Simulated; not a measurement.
# C4H9FOSi: molecular dynamics

Purpose: to follow the molecule's vibrations and see whether its bonds hold. The start is relaxed first. Runs: 141 steps of 0.5 fs under a Langevin thermostat at 400 K; 120 steps of 4 fs under a Langevin thermostat at 1000 K. SMILES of the start: C=C(F)OC(C)[SiH3].

All numbers below are computed with an electronic-structure code (RKS r2SCAN-D4/STO-3G).

### 1 The starting structure

Bond lengths (14 of 15 bonds, heavy atoms first): C1–C2 1.342 Å, C2–F3 1.319 Å, C2–O4 1.347 Å, O4–C5 1.391 Å, C5–C6 1.551 Å, C5–Si7 1.931 Å, C1–H8 1.030 Å, C1–H9 1.121 Å, C5–H10 1.084 Å, C6–H11 1.074 Å, C6–H12 1.084 Å, C6–H13 1.078 Å, Si7–H14 1.459 Å, Si7–H15 1.459 Å. Angles (14 of 25 angles, heavy atoms first): C1–C2–F3 115.5°, C1–C2–O4 126.1°, F3–C2–O4 118.4°, C2–O4–C5 118.5°, O4–C5–C6 107.7°, O4–C5–Si7 116.6°, C6–C5–Si7 111.1°, C2–C1–H8 122.4°, C2–C1–H9 114.4°, O4–C5–H10 109.3°, C6–C5–H10 107.0°, Si7–C5–H10 104.8°, C5–C6–H11 108.9°, C5–C6–H12 110.4°.

As a file:

```xyz
16

C    -0.3266   -2.7136   -1.3223
C     0.1794   -1.5854   -0.8009
F     1.4623   -1.6252   -0.4963
O    -0.4952   -0.4398   -0.5819
C     0.1854    0.6354   -0.0213
C    -0.5038    1.9356   -0.5105
Si    0.3754    0.6295    1.9007
H     0.2544   -3.5426   -1.5138
H    -1.4203   -2.6623   -1.5613
H     1.2008    0.6543   -0.3997
H    -0.5537    1.9205   -1.5835
H    -1.5222    1.9856   -0.1426
H    -0.0263    2.8504   -0.2003
H     1.0214   -0.5881    2.3797
H     1.1321    1.7955    2.3436
H    -0.9860    0.7276    2.5550
```

### 2 Preparing the start

Contents of input.yaml:

```yaml
crystal:
  periodic: [false, false, false]
  atoms:
    - { symbol: C, position_ang: [-0.3266, -2.7136, -1.3223] }
    - { symbol: C, position_ang: [0.1794, -1.5854, -0.8009] }
    - { symbol: F, position_ang: [1.4623, -1.6252, -0.4963] }
    - { symbol: O, position_ang: [-0.4952, -0.4398, -0.5819] }
    - { symbol: C, position_ang: [0.1854, 0.6354, -0.0213] }
    - { symbol: C, position_ang: [-0.5038, 1.9356, -0.5105] }
    - { symbol: Si, position_ang: [0.3754, 0.6295, 1.9007] }
    - { symbol: H, position_ang: [0.2544, -3.5426, -1.5138] }
    - { symbol: H, position_ang: [-1.4203, -2.6623, -1.5613] }
    - { symbol: H, position_ang: [1.2008, 0.6543, -0.3997] }
    - { symbol: H, position_ang: [-0.5537, 1.9205, -1.5835] }
    - { symbol: H, position_ang: [-1.5222, 1.9856, -0.1426] }
    - { symbol: H, position_ang: [-0.0263, 2.8504, -0.2003] }
    - { symbol: H, position_ang: [1.0214, -0.5881, 2.3797] }
    - { symbol: H, position_ang: [1.1321, 1.7955, 2.3436] }
    - { symbol: H, position_ang: [-0.986, 0.7276, 2.555] }
basis:
  gaussian: { orbitals: STO-3G }
hamiltonian:
  xc: r2scan
  dispersion: d4
relax:
  f_tol: 0.02
  max_steps: 40
scf:
  lower_state_search: "off"
```

The run is started by

```console
dft run input.yaml --threads 1 --pin off --max-ram 2048MiB --backend cpu --events-out ev --progress --plain --runs-dir out
```

Output:

```text
Warning: RAYON_NUM_THREADS=1 ignored (pool sized by the plan → 1); use --threads N
The last accepted step is kept in <dir> (removed where the run ends without a failure and the disk answers)
Engine: dft, aarch64-unknown-linux-gnu
Functional definition: r2SCAN
  parameter k0 = 0.174
  parameter k1 = 0.065
  parameter a1 = 4.9479
  exchange = r2scan_x(k0 = k0, k1 = k1, a1 = a1)
  correlation = r2scan_c
these checks for a lower state are left out or cut short: stability, starts, cluster_reference, orbital_swaps, neighbouring_geometries, increment
713 factors; integrals over basis functions are off by at most 1.5e-5 eV
mean field evaluation 1: about -16717.9777 eV, gradient 2.8e1 eV
mean field evaluation 2: about -16712.1067 eV, gradient 4.9e1 eV
mean field evaluation 4: about -16720.5075 eV, gradient 1.9e0 eV
mean field evaluation 8: about -16720.3521 eV, gradient 5.4e-2 eV
mean field evaluation 16: about -16720.3521 eV, gradient 5.9e-6 eV
mean field -16720.35210251 eV, -614.4616063054 hartree, gradient 5.9e-6 eV, S^2 0.000000; 0 other end points of the search recorded, 0 dependent functions left out
the calculation of the forces begins
reference -16720.35211048 eV, -614.4616065983 hartree; 32, 32 occupied and 16, 16 virtual orbitals, 713 factors
relax step   1: F+E_penalty+E_count = -16720.44680252 eV  Δ(F+E_penalty+E_count) = +0.000e0 eV  max|allowed force component| = 4.765e0 eV/Å  Δτ_max = 0.0000 Å  (14 SCF iters, accepted)
these checks for a lower state are left out or cut short: stability, starts, cluster_reference, orbital_swaps, neighbouring_geometries, increment
713 factors; integrals over basis functions are off by at most 1.5e-5 eV
mean field -16721.04663170 eV, -614.4871297824 hartree, gradient 4.1e-6 eV, S^2 0.000000; 0 other end points of the search recorded, 0 dependent functions left out
the calculation of the forces begins
reference -16721.04663967 eV, -614.4871300753 hartree; 32, 32 occupied and 16, 16 virtual orbitals, 713 factors
relax step   2: F+E_penalty+E_count = -16721.14123245 eV  Δ(F+E_penalty+E_count) = -6.944e-1 eV  max|allowed force component| = 1.773e0 eV/Å  Δτ_max = 0.0788 Å  (19 SCF iters, accepted)
these checks for a lower state are left out or cut short: stability, starts, cluster_reference, orbital_swaps, neighbouring_geometries, increment
713 factors; integrals over basis functions are off by at most 1.6e-5 eV
mean field -16721.14602870 eV, -614.4907825548 hartree, gradient 4.3e-6 eV, S^2 0.000000; 0 other end points of the search recorded, 0 dependent functions left out
the calculation of the forces begins
reference -16721.14603669 eV, -614.4907828484 hartree; 32, 32 occupied and 16, 16 virtual orbitals, 713 factors
relax step   3: F+E_penalty+E_count = -16721.24040372 eV  Δ(F+E_penalty+E_count) = -9.917e-2 eV  max|allowed force component| = 5.110e-1 eV/Å  Δτ_max = 0.0755 Å  (19 SCF iters, accepted)
these checks for a lower state are left out or cut short: stability, starts, cluster_reference, orbital_swaps, neighbouring_geometries, increment
713 factors; integrals over basis functions are off by at most 2.0e-5 eV
mean field evaluation 32: about -16721.3275 eV, gradient 1.5e0 eV
mean field -16721.15526776 eV, -614.4911220841 hartree, gradient 3.8e-6 eV, S^2 0.000000; 0 other end points of the search recorded, 0 dependent functions left out
the calculation of the forces begins
reference -16721.15527574 eV, -614.4911223774 hartree; 32, 32 occupied and 16, 16 virtual orbitals, 713 factors
relax step   4: F+E_penalty+E_count = -16721.24992044 eV  Δ(F+E_penalty+E_count) = -9.517e-3 eV  max|allowed force component| = 2.375e-1 eV/Å  Δτ_max = 0.0385 Å  (20 SCF iters, accepted)
these checks for a lower state are left out or cut short: stability, starts, cluster_reference, orbital_swaps, neighbouring_geometries, increment
713 factors; integrals over basis functions are off by at most 2.1e-5 eV
mean field -16721.15768687 eV, -614.4912109846 hartree, gradient 3.7e-6 eV, S^2 0.000000; 0 other end points of the search recorded, 0 dependent functions left out
the calculation of the forces begins
reference -16721.15769485 eV, -614.4912112781 hartree; 32, 32 occupied and 16, 16 virtual orbitals, 713 factors
relax step   5: F+E_penalty+E_count = -16721.25239816 eV  Δ(F+E_penalty+E_count) = -2.478e-3 eV  max|allowed force component| = 9.494e-2 eV/Å  Δτ_max = 0.0200 Å  (20 SCF iters, accepted)
these checks for a lower state are left out or cut short: stability, starts, cluster_reference, orbital_swaps, neighbouring_geometries, increment
713 factors; integrals over basis functions are off by at most 2.3e-5 eV
mean field -16721.15865887 eV, -614.4912467050 hartree, gradient 3.7e-6 eV, S^2 0.000000; 0 other end points of the search recorded, 0 dependent functions left out
the calculation of the forces begins
reference -16721.15866686 eV, -614.4912469987 hartree; 32, 32 occupied and 16, 16 virtual orbitals, 713 factors
relax step   6: F+E_penalty+E_count = -16721.25342244 eV  Δ(F+E_penalty+E_count) = -1.024e-3 eV  max|allowed force component| = 2.785e-2 eV/Å  Δτ_max = 0.0161 Å  (20 SCF iters, accepted)
these checks for a lower state are left out or cut short: stability, starts, cluster_reference, orbital_swaps, neighbouring_geometries, increment
713 factors; integrals over basis functions are off by at most 2.5e-5 eV
mean field -16721.15930247 eV, -614.4912703569 hartree, gradient 3.8e-6 eV, S^2 0.000000; 0 other end points of the search recorded, 0 dependent functions left out
the calculation of the forces begins
reference -16721.15931046 eV, -614.4912706505 hartree; 32, 32 occupied and 16, 16 virtual orbitals, 713 factors
relax step   7: F+E_penalty+E_count = -16721.25413185 eV  Δ(F+E_penalty+E_count) = -7.094e-4 eV  max|allowed force component| = 3.530e-2 eV/Å  Δτ_max = 0.0241 Å  (19 SCF iters, accepted)
these checks for a lower state are left out or cut short: stability, starts, cluster_reference, orbital_swaps, neighbouring_geometries, increment
713 factors; integrals over basis functions are off by at most 3.5e-5 eV
mean field evaluation 64: about -16721.1606 eV, gradient 7.0e-4 eV
mean field -16721.16060513 eV, -614.4913182286 hartree, gradient 4.0e-6 eV, S^2 0.000000; 0 other end points of the search recorded, 0 dependent functions left out
the calculation of the forces begins
reference -16721.16061311 eV, -614.4913185220 hartree; 32, 32 occupied and 16, 16 virtual orbitals, 713 factors
relax step   8: F+E_penalty+E_count = -16721.25566165 eV  Δ(F+E_penalty+E_count) = -1.530e-3 eV  max|allowed force component| = 8.368e-2 eV/Å  Δτ_max = 0.0733 Å  (18 SCF iters, accepted)
these checks for a lower state are left out or cut short: stability, starts, cluster_reference, orbital_swaps, neighbouring_geometries, increment
713 factors; integrals over basis functions are off by at most 3.9e-5 eV
mean field -16721.16130659 eV, -614.4913440070 hartree, gradient 3.8e-6 eV, S^2 0.000000; 0 other end points of the search recorded, 0 dependent functions left out
the calculation of the forces begins
reference -16721.16131456 eV, -614.4913442998 hartree; 32, 32 occupied and 16, 16 virtual orbitals, 713 factors
relax step   9: F+E_penalty+E_count = -16721.25645645 eV  Δ(F+E_penalty+E_count) = -7.948e-4 eV  max|allowed force component| = 7.000e-2 eV/Å  Δτ_max = 0.0357 Å  (19 SCF iters, accepted)
these checks for a lower state are left out or cut short: stability, starts, cluster_reference, orbital_swaps, neighbouring_geometries, increment
713 factors; integrals over basis functions are off by at most 4.3e-5 eV
mean field -16721.16199471 eV, -614.4913692951 hartree, gradient 3.8e-6 eV, S^2 0.000000; 0 other end points of the search recorded, 0 dependent functions left out
the calculation of the forces begins
reference -16721.16200265 eV, -614.4913695866 hartree; 32, 32 occupied and 16, 16 virtual orbitals, 713 factors
relax step  10: F+E_penalty+E_count = -16721.25722842 eV  Δ(F+E_penalty+E_count) = -7.720e-4 eV  max|allowed force component| = 7.583e-2 eV/Å  Δτ_max = 0.0507 Å  (19 SCF iters, accepted)
these checks for a lower state are left out or cut short: stability, starts, cluster_reference, orbital_swaps, neighbouring_geometries, increment
713 factors; integrals over basis functions are off by at most 4.4e-5 eV
mean field -16721.16226503 eV, -614.4913792291 hartree, gradient 3.8e-6 eV, S^2 0.000000; 0 other end points of the search recorded, 0 dependent functions left out
the calculation of the forces begins
reference -16721.16227295 eV, -614.4913795200 hartree; 32, 32 occupied and 16, 16 virtual orbitals, 713 factors
relax step  11: F+E_penalty+E_count = -16721.25753206 eV  Δ(F+E_penalty+E_count) = -3.036e-4 eV  max|allowed force component| = 2.932e-2 eV/Å  Δτ_max = 0.0274 Å  (19 SCF iters, accepted)
these checks for a lower state are left out or cut short: stability, starts, cluster_reference, orbital_swaps, neighbouring_geometries, increment
713 factors; integrals over basis functions are off by at most 4.5e-5 eV
mean field -16721.16236136 eV, -614.4913827692 hartree, gradient 3.8e-6 eV, S^2 0.000000; 0 other end points of the search recorded, 0 dependent functions left out
the calculation of the forces begins
reference -16721.16236925 eV, -614.4913830591 hartree; 32, 32 occupied and 16, 16 virtual orbitals, 713 factors
relax step  12: F+E_penalty+E_count = -16721.25767712 eV  Δ(F+E_penalty+E_count) = -1.451e-4 eV  max|allowed force component| = 4.176e-2 eV/Å  Δτ_max = 0.0410 Å  (19 SCF iters, accepted)
these checks for a lower state are left out or cut short: stability, starts, cluster_reference, orbital_swaps, neighbouring_geometries, increment
713 factors; integrals over basis functions are off by at most 4.4e-5 eV
mean field evaluation 96: about -16721.3469 eV, gradient 2.3e-3 eV
mean field -16721.16239304 eV, -614.4913839334 hartree, gradient 3.8e-6 eV, S^2 0.000000; 0 other end points of the search recorded, 0 dependent functions left out
the calculation of the forces begins
reference -16721.16240092 eV, -614.4913842229 hartree; 32, 32 occupied and 16, 16 virtual orbitals, 713 factors
relax step  13: F+E_penalty+E_count = -16721.25772476 eV  Δ(F+E_penalty+E_count) = -4.764e-5 eV  max|allowed force component| = 3.383e-2 eV/Å  Δτ_max = 0.0251 Å  (20 SCF iters, accepted)
these checks for a lower state are left out or cut short: stability, starts, cluster_reference, orbital_swaps, neighbouring_geometries, increment
713 factors; integrals over basis functions are off by at most 4.5e-5 eV
mean field -16721.16251865 eV, -614.4913885494 hartree, gradient 5.1e-6 eV, S^2 0.000000; 0 other end points of the search recorded, 0 dependent functions left out
the calculation of the forces begins
reference -16721.16252653 eV, -614.4913888390 hartree; 32, 32 occupied and 16, 16 virtual orbitals, 713 factors
relax step  14: F+E_penalty+E_count = -16721.25783377 eV  Δ(F+E_penalty+E_count) = -1.090e-4 eV  max|allowed force component| = 1.157e-2 eV/Å  Δτ_max = 0.0042 Å  (13 SCF iters, accepted)
Total energy: -16721.25784165 eV, -614.4948916051 hartree
Atom 0 at    -0.352007    -2.748904    -1.144174 Å, force     0.001378    -0.011566    -0.002209 eV/Å
Atom 1 at     0.223987    -1.567491    -0.814304 Å, force     0.008089     0.007326    -0.011441 eV/Å
Atom 2 at     1.567359    -1.432364    -0.578509 Å, force    -0.007862    -0.002134    -0.000964 eV/Å
Atom 3 at    -0.536732    -0.368595    -0.744160 Å, force    -0.006349     0.000962     0.005967 eV/Å
Atom 4 at     0.231096     0.726792    -0.072103 Å, force     0.004027     0.010898     0.006582 eV/Å
Atom 5 at    -0.505407     2.031631    -0.487975 Å, force    -0.000921    -0.003614    -0.006374 eV/Å
Atom 6 at     0.311246     0.524989     1.825579 Å, force    -0.004520    -0.010148     0.001526 eV/Å
Atom 7 at     0.256005    -3.643328    -1.267289 Å, force    -0.004248    -0.001482     0.005890 eV/Å
Atom 8 at    -1.425995    -2.808313    -1.310299 Å, force     0.005592     0.003302    -0.000316 eV/Å
Atom 9 at     1.259241     0.753349    -0.492278 Å, force     0.000482    -0.000873    -0.000601 eV/Å
Atom 10 at    -0.529016     2.126270    -1.583291 Å, force    -0.001209     0.002089    -0.002345 eV/Å
Atom 11 at    -1.540221     2.028130    -0.117124 Å, force    -0.001330     0.000499     0.000966 eV/Å
Atom 12 at     0.014085     2.906624    -0.071062 Å, force     0.001950     0.001784     0.001007 eV/Å
Atom 13 at     0.906020    -0.748355     2.161347 Å, force     0.002807    -0.001371     0.003157 eV/Å
Atom 14 at     1.120433     1.594431     2.366158 Å, force     0.000912     0.003312     0.000201 eV/Å
Atom 15 at    -1.022992     0.602534     2.374084 Å, force     0.001200     0.001017    -0.001046 eV/Å
Dipole moment:     0.146104     0.296524     0.167824 e Å
Checks for a lower state left out: stability, starts, cluster_reference, orbital_swaps, neighbouring_geometries, increment
```

Run time: 67 s. Hardware: 1 thread of an Arm CPU, shared host; peak memory 0.15 GiB.

Step by step:

```csv
step,energy from step 1 (eV),largest force component (eV/Å)
1,0.0000,4.7652
2,-0.6944,1.7726
3,-0.7936,0.5110
4,-0.8031,0.2375
5,-0.8056,0.0949
6,-0.8066,0.0278
7,-0.8073,0.0353
8,-0.8089,0.0837
9,-0.8097,0.0700
10,-0.8104,0.0758
11,-0.8107,0.0293
12,-0.8109,0.0418
13,-0.8109,0.0338
14,-0.8110,0.0116
```

Step 1 is the start.

After: Bond lengths (14 of 15 bonds, heavy atoms first): C1–C2 1.355 Å, C2–F3 1.371 Å, C2–O4 1.422 Å, O4–C5 1.497 Å, C5–C6 1.555 Å, C5–Si7 1.910 Å, C1–H8 1.088 Å, C1–H9 1.088 Å, C5–H10 1.111 Å, C6–H11 1.100 Å, C6–H12 1.099 Å, C6–H13 1.100 Å, Si7–H14 1.445 Å, Si7–H15 1.446 Å. Angles (14 of 25 angles, heavy atoms first): C1–C2–F3 123.0°, C1–C2–O4 121.3°, F3–C2–O4 115.6°, C2–O4–C5 111.4°, O4–C5–C6 104.5°, O4–C5–Si7 113.0°, C6–C5–Si7 112.0°, C2–C1–H8 120.4°, C2–C1–H9 120.3°, O4–C5–H10 108.8°, C6–C5–H10 108.5°, Si7–C5–H10 109.8°, C5–C6–H11 110.4°, C5–C6–H12 110.7°.

### 3 Run 1

141 steps of 0.5 fs under a Langevin thermostat at 400 K, from the relaxed start.

Contents of input.yaml:

```yaml
crystal:
  periodic: [false, false, false]
  atoms:
    - { symbol: C, position_ang: [-0.352007, -2.748904, -1.144174] }
    - { symbol: C, position_ang: [0.223987, -1.567491, -0.814304] }
    - { symbol: F, position_ang: [1.567359, -1.432364, -0.578509] }
    - { symbol: O, position_ang: [-0.536732, -0.368595, -0.74416] }
    - { symbol: C, position_ang: [0.231096, 0.726792, -0.072103] }
    - { symbol: C, position_ang: [-0.505407, 2.031631, -0.487975] }
    - { symbol: Si, position_ang: [0.311246, 0.524989, 1.825579] }
    - { symbol: H, position_ang: [0.256005, -3.643328, -1.267289] }
    - { symbol: H, position_ang: [-1.425995, -2.808313, -1.310299] }
    - { symbol: H, position_ang: [1.259241, 0.753349, -0.492278] }
    - { symbol: H, position_ang: [-0.529016, 2.12627, -1.583291] }
    - { symbol: H, position_ang: [-1.540221, 2.02813, -0.117124] }
    - { symbol: H, position_ang: [0.014085, 2.906624, -0.071062] }
    - { symbol: H, position_ang: [0.90602, -0.748355, 2.161347] }
    - { symbol: H, position_ang: [1.120433, 1.594431, 2.366158] }
    - { symbol: H, position_ang: [-1.022992, 0.602534, 2.374084] }
basis:
  gaussian: { orbitals: STO-3G }
hamiltonian:
  xc: r2scan
  dispersion: d4
md:
  timestep: 0.5
  n_steps: 141
  ensemble: nvt_langevin
  temperature: 400.0
  initial_velocities: maxwell_boltzmann
  seed: 379565
  friction: 0.001
scf:
  lower_state_search: "off"
```

The run is started by

```console
dft run input.yaml --threads 1 --pin off --max-ram 2048MiB --backend cpu --events-out ev --progress --plain --runs-dir out
```

Output, shortened:

```text
Warning: RAYON_NUM_THREADS=1 ignored (pool sized by the plan → 1); use --threads N
[...]
Functional definition: r2SCAN
[...]
713 factors; integrals over basis functions are off by at most 1.5e-5 eV
[...]
mean field -16721.16252183 eV, -614.4913886663 hartree, gradient 9.9e-7 eV, S^2 0.000000; 0 other end points of the search recorded, 0 dependent functions left out
[...]
reference -16721.16252973 eV, -614.4913889564 hartree; 32, 32 occupied and 16, 16 virtual orbitals, 713 factors
md step     0: t =     0.00 fs  T =   375.0 K  F+E_penalty+E_count = -16721.25783696 eV  E_kin = 0.775560 eV  (15 SCF iters)
[...]
md step    17: t =     8.50 fs  T =   195.4 K  F+E_penalty+E_count = -16720.83149170 eV  E_kin = 0.404038 eV  (21 SCF iters)
[...]
md step    34: t =    17.00 fs  T =   208.6 K  F+E_penalty+E_count = -16720.83977440 eV  E_kin = 0.431377 eV  (21 SCF iters)
[...]
md step    51: t =    25.50 fs  T =   283.2 K  F+E_penalty+E_count = -16720.96882646 eV  E_kin = 0.585708 eV  (20 SCF iters)
[...]
md step    67: t =    33.50 fs  T =   223.8 K  F+E_penalty+E_count = -16720.81985429 eV  E_kin = 0.462891 eV  (21 SCF iters)
md step    68: t =    34.00 fs  T =   227.2 K  F+E_penalty+E_count = -16720.81637682 eV  E_kin = 0.469808 eV  (21 SCF iters)
```

### 4 The output, continued: dynamics from the start

Output, continued, shortened:

```text
md step    69: t =    34.50 fs  T =   232.3 K  F+E_penalty+E_count = -16720.82673653 eV  E_kin = 0.480534 eV  (20 SCF iters)
[...]
md step    87: t =    43.50 fs  T =   275.5 K  F+E_penalty+E_count = -16720.91129582 eV  E_kin = 0.569678 eV  (20 SCF iters)
[...]
md step   105: t =    52.50 fs  T =   222.3 K  F+E_penalty+E_count = -16720.77178625 eV  E_kin = 0.459657 eV  (21 SCF iters)
[...]
md step   123: t =    61.50 fs  T =   364.0 K  F+E_penalty+E_count = -16721.02668912 eV  E_kin = 0.752854 eV  (20 SCF iters)
[...]
md step   140: t =    70.00 fs  T =   238.9 K  F+E_penalty+E_count = -16720.74697516 eV  E_kin = 0.494026 eV  (21 SCF iters)
[...]
md step   141: t =    70.50 fs  T =   251.7 K  F+E_penalty+E_count = -16720.77414189 eV  E_kin = 0.520452 eV  (21 SCF iters)
Total energy: -16720.77414984 eV, -614.4771162588 hartree
[...]
Atom 8 at    -1.757888    -2.255721    -1.783387 Å, force    -0.072094    -0.242781    -0.286453 eV/Å
Atom 9 at     1.334937     0.373863    -0.595546 Å, force     0.710417     0.158970     0.256330 eV/Å
Atom 10 at    -0.277272     2.040160    -1.618806 Å, force     0.207499     0.048872     1.421465 eV/Å
Atom 11 at    -1.114591     2.157816     0.003124 Å, force     0.073633     0.044913    -0.229100 eV/Å
Atom 12 at     0.550852     2.704331    -0.139903 Å, force     0.902839     1.487521     0.141878 eV/Å
Atom 13 at     1.300731    -0.462053     2.459203 Å, force    -0.217489     0.932284    -0.337401 eV/Å
Atom 14 at     0.848409     1.935898     2.288313 Å, force     0.459256     0.868569     0.505400 eV/Å
Atom 15 at    -0.822337     0.354170     2.347724 Å, force    -1.634120    -0.087041     0.458178 eV/Å
Dipole moment:     0.224865     0.305062     0.188818 e Å
Checks for a lower state left out: stability, starts, cluster_reference, orbital_swaps, neighbouring_geometries, increment
```

Run time: 11 min. Hardware: 1 thread of an Arm CPU, shared host; peak memory 0.11 GiB.

### 5 What the atoms did

The trajectory, every 8 steps (energies from step 0):

```csv
time (fs),T (K),potential energy change (meV/atom)
0.0,375,0.0
4.0,209,20.9
8.0,186,27.6
12.0,252,19.3
16.0,207,25.9
20.0,246,22.0
24.0,283,18.1
28.0,232,24.9
32.0,248,23.6
36.0,271,22.1
40.0,230,28.8
44.0,273,21.9
48.0,303,19.8
52.0,240,28.6
56.0,286,23.8
60.0,327,19.8
64.0,238,31.2
68.0,243,31.4
70.5,252,30.2
```

time (fs), T (K) and a bar:
```
      0.0        375 ##############################
      3.0        211 #
      6.0        225 ####
      9.0        214 ##
     12.5        248 ########
     15.5        213 ##
     18.5        251 ########
     21.5        203 
     24.5        294 ################
     27.5        232 #####
     30.5        257 #########
     33.5        224 ####
     37.0        292 ###############
     40.0        230 #####
     43.0        275 #############
     46.0        244 #######
     49.0        318 ####################
     52.0        240 ######
     55.0        255 #########
     58.0        302 #################
     61.5        364 ############################
     64.5        216 ##
     67.5        242 #######
     70.5        252 ########
```

(Part 1 of 2 ends here.)
